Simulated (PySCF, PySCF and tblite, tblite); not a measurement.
# C4H6ClNO2: a path driven as rotation about a bond, and NMR exchange, part 2 of 2

PySCF and tblite. Atoms count from 0. The steps go on from the part before.

### Step 8. Shieldings, saddle of leg 1: PBE0/pcSseg-1

Job settings and geometry (Å):

```
{"job": {"kind": "nmr", "xc": "PBE0", "basis": "pcSseg-1", "pop": false}, "charge": 0, "multiplicity": 1}
C      2.015188    -1.083402     0.547772
O      0.758586    -0.541211     0.192483
C      0.538438     0.753770     0.252749
Cl     1.850383     1.765417     0.784570
C     -0.625387     1.350050    -0.066581
C     -1.833575     0.682621    -0.529328
N     -1.731858    -0.742065    -0.641446
O     -2.844524     1.291484    -0.797429
H      2.810502    -0.696731    -0.094580
H      1.914641    -2.157283     0.405209
H      2.259516    -0.868954     1.591310
H     -0.702770     2.422320     0.017553
H     -2.454728    -1.166139    -0.065268
H     -1.954412    -1.009877    -1.597012
```

Log:

```text
coarse grid: 12928 points
cycle   1  E = -820.5165010121  dE =  1.441e+00  |g| = 9.913e-01  |ddm| = 3.472e+00
cycle   2  E = -819.7172559888  dE =  7.992e-01  |g| = 2.161e+00  |ddm| = 4.167e+00
cycle   3  E = -820.6906724794  dE = -9.734e-01  |g| = 3.368e-01  |ddm| = 3.636e+00
cycle   4  E = -820.7108368467  dE = -2.016e-02  |g| = 1.708e-01  |ddm| = 4.791e-01
cycle   5  E = -820.7157282560  dE = -4.891e-03  |g| = 5.206e-02  |ddm| = 1.482e-01
cycle   6  E = -820.7162344185  dE = -5.062e-04  |g| = 1.606e-02  |ddm| = 5.218e-02
cycle   7  E = -820.7162887708  dE = -5.435e-05  |g| = 5.918e-03  |ddm| = 1.867e-02
cycle   8  E = -820.7162947812  dE = -6.010e-06  |g| = 2.092e-03  |ddm| = 5.743e-03
final grid: 122224 points
cycle   9  E = -820.7803073564  dE = -1.410e-05  |g| = 1.538e-02  |ddm| = 2.914e-02
cycle  10  E = -820.7801975689  dE =  1.098e-04  |g| = 2.837e-02  |ddm| = 3.632e-02
cycle  11  E = -820.7803496343  dE = -1.521e-04  |g| = 3.452e-03  |ddm| = 2.625e-02
cycle  12  E = -820.7803517228  dE = -2.088e-06  |g| = 6.483e-04  |ddm| = 2.775e-03
cycle  13  E = -820.7803517863  dE = -6.353e-08  |g| = 2.081e-04  |ddm| = 6.139e-04
cycle  14  E = -820.7803517952  dE = -8.902e-09  |g| = 6.304e-05  |ddm| = 2.315e-04
cycle  15  E = -820.7803517960  dE = -7.626e-10  |g| = 2.453e-05  |ddm| = 6.868e-05
converged SCF energy = -820.7803517960

GIAO shielding tensors (ppm)
atom      isotropic    diamagn.    paramagn.     s11        s22        s33       span
  0 C      128.621     242.827    -114.205    104.070    104.886    176.908     72.838
  1 O      175.011     399.158    -224.147     33.020    228.214    263.798    230.778
  2 C       14.870     251.364    -236.493    -70.681     47.965     67.327    138.008
  3 Cl     675.105    1146.533    -471.428    515.906    567.684    941.726    425.820
  4 C       76.818     251.858    -175.040     12.026    101.648    116.779    104.753
  5 C        3.058     242.928    -239.870    -92.064     15.830     85.408    177.472
  6 N      188.940     318.340    -129.399    146.490    173.869    246.462     99.971
  7 O     -268.839     398.653    -667.491   -701.109   -375.755    270.348    971.457
  8 H       27.688      27.833      -0.145     23.752     25.897     33.416      9.664
  9 H       27.493      28.041      -0.547     23.471     26.005     33.004      9.533
 10 H       27.689      27.833      -0.145     23.753     25.896     33.417      9.664
 11 H       26.188      30.832      -4.644     22.106     25.317     31.142      9.035
 12 H       29.889      30.377      -0.487     25.600     26.530     37.538     11.937
 13 H       29.889      30.377      -0.487     25.600     26.530     37.538     11.937
```

Wall time 26 s (1 thread of Arm Neoverse V1, shared host); peak memory 0.79 GiB.

Key values: HOMO -6.94 eV, LUMO -1.29 eV; dipole 4.43 D.

The fields below are evaluated on a grid from the run's orbitals.

Frontier orbitals at PBE0/pcSseg-1, with the share of their density that lies nearest to each atom:

| orbital | energy (eV) | lies on |
| --- | --- | --- |
| HOMO | -6.94 | N6 43 %; O7 40 % |
| LUMO | -1.29 | C2 29 %; C5 22 %; O7 19 % |

ELF in a plane through or near 10 of the atoms.

Values, 10 rows by 14 columns:
```
0.00 0.00 0.00 0.00 0.00 0.00 0.00 0.00 0.00 0.00 0.00 0.00 0.00 0.00
0.00 0.00 0.00 0.01 0.08 0.40 0.45 0.01 0.01 0.00 0.00 0.00 0.00 0.00
0.00 0.00 0.00 0.23 0.72 0.41 0.88 0.03 0.99 0.89 0.00 0.00 0.00 0.00
0.00 0.00 0.00 0.37 0.90 0.27 0.76 0.38 0.91 0.31 0.47 0.65 0.07 0.00
0.00 0.00 0.01 0.06 0.07 0.09 0.18 0.86 0.50 0.48 0.64 0.80 0.36 0.00
0.00 0.00 0.02 0.48 0.37 0.86 0.25 0.07 0.34 0.66 0.44 0.82 0.35 0.00
0.00 0.00 0.01 0.71 0.99 0.22 0.67 0.12 0.90 0.45 0.22 0.01 0.00 0.00
0.00 0.00 0.01 0.94 1.00 0.46 0.00 0.19 0.34 0.19 0.05 0.00 0.00 0.00
0.00 0.00 0.00 0.00 0.00 0.00 0.00 0.00 0.00 0.00 0.00 0.00 0.00 0.00
0.00 0.00 0.00 0.00 0.00 0.00 0.00 0.00 0.00 0.00 0.00 0.00 0.00 0.00
```
The map spans 11.6 Å across and 9.6 Å up, centred on the molecule. Atoms in the plane (x, y in Å): C0 (-2.3, -0.6), O1 (-0.9, -0.3), C2 (-0.4, 0.9), Cl3 (-1.5, 2.2), C4 (0.9, 1.2), C5 (2.0, 0.2), N6 (1.6, -1.2), O7 (3.2, 0.5), H9 (-2.4, -1.6), H11 (1.2, 2.2).

log10 of the density (e/Å³) in the same plane.

Values, 10 rows by 14 columns:
```
-4.0 -4.0 -4.0 -4.0 -3.7 -3.2 -3.4 -4.0 -4.0 -4.0 -4.0 -4.0 -4.0 -4.0
-4.0 -4.0 -4.0 -2.7 -1.9 -1.4 -1.6 -2.5 -2.7 -3.1 -4.0 -4.0 -4.0 -4.0
-4.0 -4.0 -3.1 -1.6 -0.5  0.3 -0.3 -1.4 -0.7 -1.4 -2.7 -3.2 -4.0 -4.0
-4.0 -4.0 -2.9 -1.4 -0.2  0.6  0.0 -0.3  0.3 -0.7 -1.0 -1.1 -2.1 -4.0
-4.0 -3.8 -2.4 -1.3 -1.0 -0.7  0.5  0.2  0.3  0.2  0.7  0.6 -1.2 -3.3
-4.0 -3.5 -2.0 -0.4  0.8  0.3  0.9 -0.8 -0.4  0.3 -0.2 -0.4 -1.6 -3.6
-4.0 -3.8 -2.3 -0.6  0.3 -0.5 -0.6 -1.0  0.4  0.5 -0.9 -1.9 -3.1 -4.0
-4.0 -4.0 -2.9 -1.5 -0.9 -1.6 -2.6 -1.9 -1.1 -0.9 -1.7 -2.8 -4.0 -4.0
-4.0 -4.0 -4.0 -3.3 -3.0 -3.4 -4.0 -3.7 -2.9 -2.8 -3.3 -4.0 -4.0 -4.0
-4.0 -4.0 -4.0 -4.0 -4.0 -4.0 -4.0 -4.0 -4.0 -4.0 -4.0 -4.0 -4.0 -4.0
```
The map spans 11.6 Å across and 9.6 Å up, centred on the molecule. Atoms in the plane (x, y in Å): C0 (-2.3, -0.6), O1 (-0.9, -0.3), C2 (-0.4, 0.9), Cl3 (-1.5, 2.2), C4 (0.9, 1.2), C5 (2.0, 0.2), N6 (1.6, -1.2), O7 (3.2, 0.5), H9 (-2.4, -1.6), H11 (1.2, 2.2).

On the surface of density 0.002 e/bohr³ the electrostatic potential runs from -1.88 V near O7 to 1.37 V near H13.

### Step 9. Single-point energy: PBE0/pcSseg-1

Job settings and geometry (Å):

```
{"job": {"kind": "sp", "xc": "PBE0", "basis": "pcSseg-1", "pop": false}, "charge": 0, "multiplicity": 1}
C      2.047290    -1.070498     0.559584
O      0.786851    -0.533378     0.202669
C      0.567734     0.779606     0.265024
Cl     1.885132     1.781289     0.797566
C     -0.600253     1.355025    -0.057822
C     -1.824324     0.674056    -0.527188
N     -1.801574    -0.744782    -0.664575
O     -2.816390     1.302668    -0.787112
H      2.838478    -0.680271    -0.084292
H      1.952298    -2.145396     0.418901
H      2.287529    -0.852341     1.602428
H     -0.689213     2.426541     0.022441
H     -1.073753    -1.022747    -1.314968
H     -1.576577    -1.179877     0.224296
```

Log:

```text
coarse grid: 12928 points
cycle   1  E = -820.5102234986  dE =  1.431e+00  |g| = 9.947e-01  |ddm| = 3.473e+00
cycle   2  E = -819.1650925301  dE =  1.345e+00  |g| = 2.631e+00  |ddm| = 5.589e+00
cycle   3  E = -820.6836943977  dE = -1.519e+00  |g| = 3.667e-01  |ddm| = 5.205e+00
cycle   4  E = -820.7048568761  dE = -2.116e-02  |g| = 2.311e-01  |ddm| = 5.701e-01
cycle   5  E = -820.7144468656  dE = -9.590e-03  |g| = 6.874e-02  |ddm| = 2.128e-01
cycle   6  E = -820.7153644839  dE = -9.176e-04  |g| = 2.213e-02  |ddm| = 7.217e-02
cycle   7  E = -820.7154733154  dE = -1.088e-04  |g| = 8.047e-03  |ddm| = 2.897e-02
cycle   8  E = -820.7154845766  dE = -1.126e-05  |g| = 2.547e-03  |ddm| = 8.467e-03
cycle   9  E = -820.7154860649  dE = -1.488e-06  |g| = 8.507e-04  |ddm| = 3.596e-03
final grid: 122224 points
cycle  10  E = -820.7795127320  dE = -2.426e-05  |g| = 1.401e-02  |ddm| = 3.146e-02
cycle  11  E = -820.7794305473  dE =  8.218e-05  |g| = 2.530e-02  |ddm| = 2.905e-02
cycle  12  E = -820.7795469960  dE = -1.164e-04  |g| = 2.855e-03  |ddm| = 2.119e-02
cycle  13  E = -820.7795484362  dE = -1.440e-06  |g| = 6.577e-04  |ddm| = 2.495e-03
cycle  14  E = -820.7795485027  dE = -6.644e-08  |g| = 2.166e-04  |ddm| = 6.304e-04
cycle  15  E = -820.7795485125  dE = -9.805e-09  |g| = 6.537e-05  |ddm| = 2.570e-04
cycle  16  E = -820.7795485134  dE = -9.102e-10  |g| = 2.366e-05  |ddm| = 7.265e-05
converged SCF energy = -820.7795485134
```

Wall time 9.7 s (1 thread of Arm Neoverse V1, shared host); peak memory 0.62 GiB.

This run: HOMO -7.36 eV, LUMO -1.38 eV; dipole 6.58 D.

### Step 10. The path in numbers

Job settings and geometry (Å):

```
{"job": {"smiles": "CO/C(Cl)=C\\C(N)=O", "charge": 0, "mult": 1, "motion": "rotation", "what": "amide", "atoms": [5, 6], "drives": [{"terms": [["t", [4, 5, 6, 12], 0.25], ["t", [4, 5, 6, 13], 0.25], ["t", [7, 5, 6, 12], 0.25], ["t", [7, 5, 6, 13], 0.25]], "by": 180, "n": 12}], "flip": [5, 6], "study": "path", "level": {"kind": "nmr", "xc": "PBE0", "basis": "pcSseg-1"}, "fields": [270, 500, 600], "first": 0, "seed": 723, "kind": "path"}, "charge": 0, "multiplicity": 1}
C      1.958317    -1.116605     0.536360
O      0.712822    -0.576283     0.134474
C      0.498586     0.745648     0.193164
Cl     1.811308     1.727118     0.775872
C     -0.642513     1.343013    -0.163095
C     -1.884353     0.726674    -0.682363
N     -1.887358    -0.618925    -0.823436
O     -2.849065     1.408091    -0.965069
H      2.773916    -0.728312    -0.077576
H      1.866853    -2.191308     0.390817
H      2.161534    -0.901692     1.587781
H     -0.708308     2.415510    -0.075681
H     -1.089143    -1.179371    -0.590189
H     -2.723273    -1.054031    -1.175285
```

Log:

```text
stationary points (kcal/mol above the start)
  n  kind          group   xTB      DFT    lowest mode
  0  minimum      Cs       0.00     0.00      32.8
  1  saddle       Cs      14.90    18.25    -451.9
  2  saddle       Cs      16.09    18.56    -392.0
  3  minimum      Cs       0.00     0.00      32.8

GFN2-xTB energies: T/K, barrier G, reaction G (kcal/mol), k forward, k back (1/s)
 150.00    14.53    -0.00   4.36e-09   4.32e-09
 200.00    14.56    -0.00    0.00105    0.00105
 250.00    14.63    -0.00       1.82       1.81
 298.15    14.71    -0.00        228        227
 350.00    14.82    -0.00    9.4e+03   9.36e+03
 400.00    14.94    -0.00   1.37e+05   1.36e+05
 500.00    15.22    -0.00   5.83e+06   5.81e+06

PBE0/pcSseg-1 + D3(BJ) energies: T/K, barrier G, reaction G (kcal/mol), k forward, k back (1/s)
 150.00    17.87    -0.00   7.21e-14   7.15e-14
 200.00    17.91    -0.00   3.02e-07      3e-07
 250.00    17.98    -0.00    0.00287    0.00286
 298.15    18.06    -0.00       1.07       1.07
 350.00    18.17    -0.00        102        101
 400.00    18.29    -0.00   2.67e+03   2.66e+03
 500.00    18.57    -0.00    2.6e+05   2.59e+05
```

Barriers by level (kcal/mol; entropies in cal/(mol K)). Zero-point and thermal terms come from xTB in every row. ΔG‡ leaves symmetry out; the rate counts equivalent paths (a factor of 2) and all 2 saddles; effective ΔG‡, where given, is the barrier that would give that rate by Eyring's equation alone:

| level | ΔE‡ | with zero-point | ΔH‡ | ΔS‡ | ΔG‡ (298 K) | ΔE of reaction | k at 298 K (1/s) | effective ΔG‡ |
| --- | --- | --- | --- | --- | --- | --- | --- | --- |
| GFN2-xTB | 14.90 | 14.50 | 14.16 | -1.8 | 14.71 | 0.00 | 2.3e+02 | 14.24 |
| PBE0/pcSseg-1 + D3(BJ) | 18.25 | 17.85 | 17.51 | -1.8 | 18.06 | 0.00 | 1.1 | 17.41 |

Sites that the driver pairs across this motion, and where their lines would merge (no couplings; faster rotations or exchange between molecules can average them sooner):

| nucleus | sites: shielding (ppm) | proton frequency (MHz) | spread (Hz) | coalescence (K) | lines at 298 K |
| --- | --- | --- | --- | --- | --- |
| ¹H | H12: 25.64; H13: 27.17 | 270 | 413 | 382 | 2 |
| ¹H | H12: 25.64; H13: 27.17 | 500 | 765 | 392 | 2 |
| ¹H | H12: 25.64; H13: 27.17 | 600 | 918 | 395 | 2 |

### Step 11. Results

What follows sums up all 2 parts.

| quantity | value |
| --- | --- |
| barrier (PBE0/pcSseg-1 + D3(BJ)) | ΔE‡ 18.2, ΔG‡(298 K) 18.1 kcal/mol |
| barrier (GFN2-xTB) | ΔE‡ 14.9 kcal/mol |
| rate at 298 K | 1.1 s⁻¹ |
| end of the path | the start, renumbered or mirrored |
| coalescence of ¹H H12 | 395 K at 600 MHz |

What this shows: DFT puts the top 18.2 kcal/mol above the start (xTB: 14.9); the rate from the DFT barrier is 1.1 s⁻¹ at 298 K. An error of 1.4 kcal/mol changes that rate tenfold. The ¹H lines of H12 and its partners, 918 Hz apart at 600 MHz, merge at 395 K, so by this path alone the exchange at 298 K is slow for them; other paths were not followed.
